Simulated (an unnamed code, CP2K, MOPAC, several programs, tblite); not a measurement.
Energy against volume for TlSnF3 (cubic perovskite), at fixed shape and fractional coordinates, computed by several methods (PBE and r2SCAN, where shown, with plane waves in the unnamed code); the cell shown is that of r2SCAN. The symmetry is Pm-3m (No. 221, cubic); conventional cell a = 4.651 Å, 20.13 Å³ an atom. Around Tl lie 12 F at 3.29 Å; around Sn lie 6 F at 2.33 Å; around F lie 2 Sn at 2.33 Å and 4 Tl at 3.29 Å. Note: simulated data, non-magnetic, for a generated structure that need not be the stable one. Energies count from each curve's lowest point; fits are third-order Birch-Murnaghan.

Space group Pm-3m (No. 221). a = 4.651 Å, b = 4.651 Å, c = 4.651 Å, α = 90.00°, β = 90.00°, γ = 90.00°
```
atom  site  symmetry       x       y       z
  Tl    1a      m-3m  0.0000  0.0000  0.0000
  Sn    1b      m-3m  0.5000  0.5000  0.5000
   F    3c    4/mm.m  0.5000  0.5000  0.0000
```

Task: r2SCAN, on the shape of its own relaxed cell, gives
```csv
V (Å³/atom),E (meV/atom)
18.918,13.40
19.522,3.42
20.126,0.00
20.729,2.09
21.333,8.91
```
What equilibrium volume and bulk modulus follow?

Result: V₀ = 20.18 Å³ an atom and B₀ = 48 GPa.

PM7 (MOPAC), on the shape of the cell shown, as a cluster of 40 atoms at the zone centre:

| V (Å³/atom) | E (meV/atom) |
| --- | --- |
| 17.711 | 34.32 |
| 18.918 | 0.00 |
| 20.126 | 18.42 |
| 21.333 | 64.92 |
| 22.541 | 125.46 |

The fit gives a pressure derivative B′ of 8.0, outside the usual 2 to 7: a trait of the method or a rough curve, so no modulus is quoted.

PBE, on the shape of its own relaxed cell:
```
V (Å³/atom)  E (meV/atom)
     19.940         12.17
     20.577          3.19
     21.213          0.00
     21.849          2.15
     22.486          8.40
```
V₀ = 21.26 Å³ an atom and B₀ = 42 GPa.

GFN2-xTB (tblite), on the shape of the cell shown, as a cluster of 40 atoms at the zone centre:
```tsv
V (Å³/atom)	E (meV/atom)
17.711	12.29
18.918	0.00
20.126	17.93
21.333	53.65
22.541	96.00
```
The fit gives a pressure derivative B′ of 7.9, outside the usual 2 to 7: a trait of the method or a rough curve, so no modulus is quoted.

PBE/DZVP (CP2K), on the shape of the cell shown:
```tsv
V (Å³/atom)	E (meV/atom)
17.711	116.52
18.918	49.47
20.126	12.36
21.333	0.00
22.541	2.42
```
The points scatter about a smooth fit, so no fit is quoted.

Wall-clock times, where recorded: PBE single point in the unnamed code (5 runs, 5 atoms), 1.1 to 1.2 s each on 2 threads; r2SCAN single point in the unnamed code (5 runs, 5 atoms), 3.2 to 3.3 s each on 2 threads. They ran on Arm Neoverse V1. Each time covers all that its run computed. The hosts were shared with other jobs. The unnamed code was a development build.
